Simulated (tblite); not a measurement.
# CH3BrClFSn (SMILES [CH3][Sn]([F])([Cl])[Br]): GFN1-xTB

What is the solvation energy at fixed shape (GBSA, benzene) of CH3BrClFSn at GFN1-xTB? The job is set up through a Python script.

The calculation is run with tblite 0.8.0.

6 further runs of the same task are left out: 6 set aside as unsound or not needed.

### 1 Starting point

The species is CH3BrClFSn (8 atoms), meant as a singlet with charge 0. SMILES: `[CH3][Sn]([F])([Cl])[Br]`. Geometry: a GFN2-xTB relaxation, a rough one for these elements and not checked as a minimum.

Bond lengths: C1–Sn2 2.219 Å, Sn2–F3 2.001 Å, Sn2–Cl4 2.317 Å, Sn2–Br5 2.503 Å, C1–H6 1.083 Å, C1–H7 1.083 Å, C1–H8 1.083 Å. Some angles: C1–Sn2–F3 104.6°, C1–Sn2–Cl4 118.4°, C1–Sn2–Br5 115.4°, F3–Sn2–Cl4 104.4°, F3–Sn2–Br5 103.7°, Cl4–Sn2–Br5 108.5°, Sn2–C1–H6 106.3°, Sn2–C1–H7 107.1°, Sn2–C1–H8 107.3°, H6–C1–H7 112.0°.

### 2 Energy and forces at GFN1-xTB

Contents of run.py:

```python
"""GFN1-xTB energy and gradient"""
import json
import numpy as np
from tblite.interface import Calculator

symbols = ["C", "Sn", "F", "Cl", "Br", "H", "H", "H"]
numbers = np.array([6, 50, 9, 17, 35, 1, 1, 1])
positions = np.array([  # bohr
    [0.141238, -1.512764, 1.995948],
    [0.015288, 1.037762, -1.331085],
    [-1.507038, -1.059191, -4.083774],
    [3.800239, 2.460423, -3.010239],
    [-2.938694, 4.713071, -0.962853],
    [1.346354, -3.081614, 1.470415],
    [0.919767, -0.436168, 3.551400],
    [-1.777155, -2.121501, 2.370189],
])

calculator = Calculator("GFN1-xTB", numbers, positions, charge=0, uhf=0)
res = calculator.singlepoint()

print(f"Total energy: {res.get('energy') * 27.211386:.8f} eV")
eps = np.atleast_2d(res.get("orbital-energies")) * 27.211386
occ = np.atleast_2d(res.get("orbital-occupations"))
filled = occ.sum(axis=0) if eps.shape[0] == 1 else occ[0]
homo = np.nonzero(filled > 0.5)[0].max()
print("  MO   occupation   energy/eV")
for i in range(max(0, homo - 4), min(eps.shape[1], homo + 5)):
    print(f"{i + 1:4d} {filled[i]:10.4f} {eps[0, i]:12.4f}")
mu = res.get("dipole") * 2.541746
print(f"dipole: {np.linalg.norm(mu):.4f} D, components " + " ".join(f"{c:.4f}" for c in mu))
q = res.get("charges")
g = res.get("gradient")
print("atom     charge      dE/dx        dE/dy        dE/dz   (Eh/bohr)")
for i, s in enumerate(symbols):
    print(f"{s:<2}{i + 1:<3} {q[i]:9.4f} {g[i, 0]:12.7f} {g[i, 1]:12.7f} {g[i, 2]:12.7f}")
print(f"gradient norm {np.linalg.norm(g):.6f} Eh/bohr")
out = {k: np.asarray(res.get(k)).tolist() for k in ("energy", "gradient", "charges", "dipole", "orbital-energies", "orbital-occupations")}
out.update(symbols=symbols, positions=(positions * 0.529177210903).tolist())
json.dump(out, open("results.json", "w"))
```

Launch:

```bash
$ python run.py
```

Log:

```text
------------------------------------------------------------
  cycle        total energy    energy error   density error
------------------------------------------------------------
      1     -19.46002391712  -1.9523476E+01   4.2450181E-01
      2     -19.51452538148  -5.4501464E-02   3.0118437E-01
      3     -19.52387662650  -9.3512450E-03   1.6602130E-01
      4     -19.57545794406  -5.1581318E-02   4.6348169E-02
      5     -19.57832437710  -2.8664330E-03   6.9837205E-03
      6     -19.57834834492  -2.3967819E-05   2.0238570E-03
      7     -19.57835126580  -2.9208770E-06   5.5139271E-04
      8     -19.57835167154  -4.0573844E-07   1.8983867E-04
      9     -19.57835165255   1.8991383E-08   1.0630033E-04
     10     -19.57835167813  -2.5583400E-08   1.6421304E-05
------------------------------------------------------------

 total:                                   0.006 sec
Total energy: -532.75408476 eV
  MO   occupation   energy/eV
  12     2.0000     -13.1272
  13     2.0000     -12.9679
  14     2.0000     -12.7263
  15     2.0000     -12.5474
  16     2.0000     -12.5032
  17     0.0000      -9.5058
  18     0.0000      -5.4222
  19     0.0000      -4.9998
  20     0.0000      -4.9137
dipole: 5.6466 D, components 1.2337 -1.1484 5.3891
atom     charge      dE/dx        dE/dy        dE/dz   (Eh/bohr)
C 1     -0.0671   -0.0006684   -0.0019415    0.0056778
Sn2      0.4209    0.0082706    0.0125088    0.0037351
F 3     -0.3531   -0.0070826   -0.0088780   -0.0127193
Cl4     -0.1073   -0.0003720    0.0010386   -0.0002877
Br5     -0.0586   -0.0000998    0.0006566    0.0001341
H 6      0.0590    0.0016482   -0.0022804   -0.0007857
H 7      0.0474    0.0009307    0.0005902    0.0027299
H 8      0.0589   -0.0026267   -0.0016944    0.0015156
gradient norm 0.024435 Eh/bohr
```

It took 0.14 s on 1 thread of Intel Xeon Platinum 8488C (Sapphire Rapids), shared host.

### 3 The response to a field at GFN1-xTB (GBSA benzene)

Contents of run.py:

```python
"""GFN1-xTB finite-field polarizability"""
import json
import numpy as np
from tblite.interface import Calculator
from tblite.library import ffi

symbols = ["C", "Sn", "F", "Cl", "Br", "H", "H", "H"]
numbers = np.array([6, 50, 9, 17, 35, 1, 1, 1])
positions = np.array([  # bohr
    [0.141238, -1.512764, 1.995948],
    [0.015288, 1.037762, -1.331085],
    [-1.507038, -1.059191, -4.083774],
    [3.800239, 2.460423, -3.010239],
    [-2.938694, 4.713071, -0.962853],
    [1.346354, -3.081614, 1.470415],
    [0.919767, -0.436168, 3.551400],
    [-1.777155, -2.121501, 2.370189],
])

def dipole(field):
    xtb = Calculator("GFN1-xTB", numbers, positions, charge=0, uhf=0)
    xtb.set("verbosity", 0)
    xtb.set("accuracy", 0.01)
    xtb.add("gbsa-solvation", "benzene")
    xtb.add("electric-field", ffi.new("double[3]", list(field)))
    return xtb.singlepoint()

F = 0.002  # field step, atomic units
wfn = dipole([0.0, 0.0, 0.0])
alpha = np.array([(dipole(F * v).get('dipole') - dipole(-F * v).get('dipole')) / (2 * F) for v in np.eye(3)])
print(f"E = {wfn.get('energy'):.8f} Eh")
print("polarizability tensor (bohr^3)")
for row in alpha:
    print("".join(f"{v:12.4f}" for v in row))
w = np.linalg.eigvalsh((alpha + alpha.T) / 2)
print("principal values", np.round(w, 3), " isotropic %.3f" % w.mean())
out = {k: np.asarray(wfn.get(k)).tolist() for k in ("energy", "gradient", "charges", "dipole", "orbital-energies", "orbital-occupations")}
out.update(symbols=symbols, positions=(positions * 0.529177210903).tolist(), alpha=alpha.tolist())
json.dump(out, open("results.json", "w"))
```

Launch:

```bash
$ python run.py
```

Log:

```text
E = -19.59368085 Eh
polarizability tensor (bohr^3)
    141.8941     -1.0222    -22.3001
     -1.0163    134.7477    -28.2229
    -22.3047    -28.2220    124.4220
principal values [ 93.893 140.006 167.164]  isotropic 133.688
```

Wall time 0.16 s (1 thread of Intel Xeon Platinum 8488C (Sapphire Rapids), shared host).

### 4 What came out

Level: GFN1-xTB.

| quantity | value |
| --- | --- |
| gas phase: total energy | -19.57835 Eh |
| gas phase: dipole moment | 5.65 D |
| gas phase: HOMO energy | -12.50 eV |
| gas phase: LUMO energy | -9.51 eV |
| gas phase: HOMO–LUMO gap | 3.00 eV |
| gas phase: largest force on an atom | 0.877 eV/Å |
| GBSA, benzene: total energy | -19.59368 Eh |
| GBSA, benzene: dipole moment | 6.42 D |
| GBSA, benzene: HOMO energy | -12.55 eV |
| GBSA, benzene: LUMO energy | -9.54 eV |
| GBSA, benzene: HOMO–LUMO gap | 3.01 eV |
| GBSA, benzene: largest force on an atom | 0.688 eV/Å |
| GBSA, benzene: mean static polarisability | 133.7 bohr³ |
| energy change from gas to solvent at fixed shape | -0.417 eV |

What this shows: The solvent model (GBSA, benzene) lowers the energy by 0.42 eV (−9.6 kcal/mol) at the same shape. The largest force (GBSA, benzene) is 0.69 eV/Å: the shape isn't a stationary point for this species at this level. The largest force (gas phase) is 0.88 eV/Å: the shape isn't a stationary point for this species at this level. Mulliken charges (GBSA, benzene) run from -0.40 on F3 to +0.42 on Sn2.
